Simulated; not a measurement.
# Cu17P6: the cost of one run

Program: an electronic-structure code. Level of theory: DFT, PBE, plane-wave PAW, default files, scalar-relativistic, as far as a step names no other. These are calculated values, not measurements.

## Step 1: Starting point

Symmetry: P1, No. 1, triclinic system. Conventional cell: a = 6.992 Å, b = 6.992 Å, c = 7.170 Å, α = 90.00°, β = 90.00°, γ = 120.00°. Around Cu (site symmetry 1) lie 3 P at 2.39 Å and 5 Cu at 2.72 Å. Cu (site symmetry 1) is surrounded by 3 P at 2.39 Å and 6 Cu at 2.72 Å. Cu (site symmetry 1) is surrounded by 3 P at 2.35 Å and 3 Cu at 2.60 Å. Cu (site symmetry 1) is surrounded by 3 P at 2.35 Å and 2 Cu at 2.60 Å. Cu (site symmetry 1) has 3 P at 2.41 to 2.54 Å and 8 Cu at 2.53 to 2.73 Å as nearest neighbours. Only part of the 23 independent sites is listed.

As a file:

```cif
data_structure
_symmetry_space_group_name_H-M 'P1'
_symmetry_Int_Tables_number 1
_cell_length_a 6.9920
_cell_length_b 6.9920
_cell_length_c 7.1700
_cell_angle_alpha 90.000
_cell_angle_beta 90.000
_cell_angle_gamma 120.000
_cell_volume 303.57
loop_
_atom_site_label
_atom_site_type_symbol
_atom_site_symmetry_multiplicity
_atom_site_Wyckoff_symbol
_atom_site_fract_x
_atom_site_fract_y
_atom_site_fract_z
_atom_site_occupancy
Cu1 Cu 1 a 0.00000 0.00000 0.25000 1
Cu2 Cu 1 a 0.00000 0.00000 0.75000 1
Cu3 Cu 1 a 0.33333 0.66667 0.18250 1
Cu4 Cu 1 a 0.66667 0.33333 0.31750 1
Cu5 Cu 1 a 0.66667 0.33333 0.81750 1
Cu6 Cu 1 a 0.33333 0.66667 0.68250 1
Cu7 Cu 1 a 0.93770 0.31350 0.08130 1
Cu8 Cu 1 a 0.68650 0.62420 0.08130 1
Cu9 Cu 1 a 0.06230 0.37580 0.41870 1
Cu10 Cu 1 a 0.31350 0.93770 0.41870 1
Cu11 Cu 1 a 0.62420 0.68650 0.41870 1
Cu12 Cu 1 a 0.62420 0.93770 0.91870 1
Cu13 Cu 1 a 0.06230 0.68650 0.91870 1
Cu14 Cu 1 a 0.31350 0.37580 0.91870 1
Cu15 Cu 1 a 0.93770 0.62420 0.58130 1
Cu16 Cu 1 a 0.68650 0.06230 0.58130 1
Cu17 Cu 1 a 0.37580 0.31350 0.58130 1
P1 P 1 a 0.65870 0.00000 0.25000 1
P2 P 1 a 0.00000 0.65870 0.25000 1
P3 P 1 a 0.34130 0.34130 0.25000 1
P4 P 1 a 0.34130 0.00000 0.75000 1
P5 P 1 a 0.00000 0.34130 0.75000 1
P6 P 1 a 0.65870 0.65870 0.75000 1
```

The vacant site is at (0.376, 0.062, 0.081) in fractional coordinates of the input's cell.

## Step 2: First run, atoms as given

File input.yaml:

```yaml
crystal:
  lattice:
    - [6.992, 0.0, 0.0]
    - [-3.496, 6.0552496233, 0.0]
    - [0.0, 0.0, 7.17]
  atoms:
    - { symbol: Cu, position: [0.0, 0.0, 0.25] }
    - { symbol: Cu, position: [0.0, 0.0, 0.75] }
    - { symbol: Cu, position: [0.3333333333, 0.6666666667, 0.1825] }
    - { symbol: Cu, position: [0.6666666667, 0.3333333333, 0.3175] }
    - { symbol: Cu, position: [0.6666666667, 0.3333333333, 0.8175] }
    - { symbol: Cu, position: [0.3333333333, 0.6666666667, 0.6825] }
    - { symbol: Cu, position: [0.9377, 0.3135, 0.0813] }
    - { symbol: Cu, position: [0.6865, 0.6242, 0.0813] }
    - { symbol: Cu, position: [0.0623, 0.3758, 0.4187] }
    - { symbol: Cu, position: [0.3135, 0.9377, 0.4187] }
    - { symbol: Cu, position: [0.6242, 0.6865, 0.4187] }
    - { symbol: Cu, position: [0.6242, 0.9377, 0.9187] }
    - { symbol: Cu, position: [0.0623, 0.6865, 0.9187] }
    - { symbol: Cu, position: [0.3135, 0.3758, 0.9187] }
    - { symbol: Cu, position: [0.9377, 0.6242, 0.5813] }
    - { symbol: Cu, position: [0.6865, 0.0623, 0.5813] }
    - { symbol: Cu, position: [0.3758, 0.3135, 0.5813] }
    - { symbol: P, position: [0.6587, 0.0, 0.25] }
    - { symbol: P, position: [0.0, 0.6587, 0.25] }
    - { symbol: P, position: [0.3413, 0.3413, 0.25] }
    - { symbol: P, position: [0.3413, 0.0, 0.75] }
    - { symbol: P, position: [0.0, 0.3413, 0.75] }
    - { symbol: P, position: [0.6587, 0.6587, 0.75] }
total_charge: -1
kpoints:
  mp_grid: { grid: [3, 3, 3] }
scf:
  occupations: { method: fermi_dirac, width: 0.01 }
hamiltonian:
  xc: pbe
  pseudopotentials: { kind: paw }
output:
  forces: true
  stress: true
  populations: true
  efg: { quadrupole_moments_barn: { Cu: -0.22 }, contact_densities: true }
```

Run with:

```
> dft run input.yaml --threads 1 --pin off --max-ram 3072MiB --backend cpu --events-out ev --progress --plain --runs-dir out
```

What time and memory should one allow on 1 thread of Intel Xeon Platinum 8488C (Sapphire Rapids), shared host?

About 2.4 min, with a peak of 1.1 GiB.
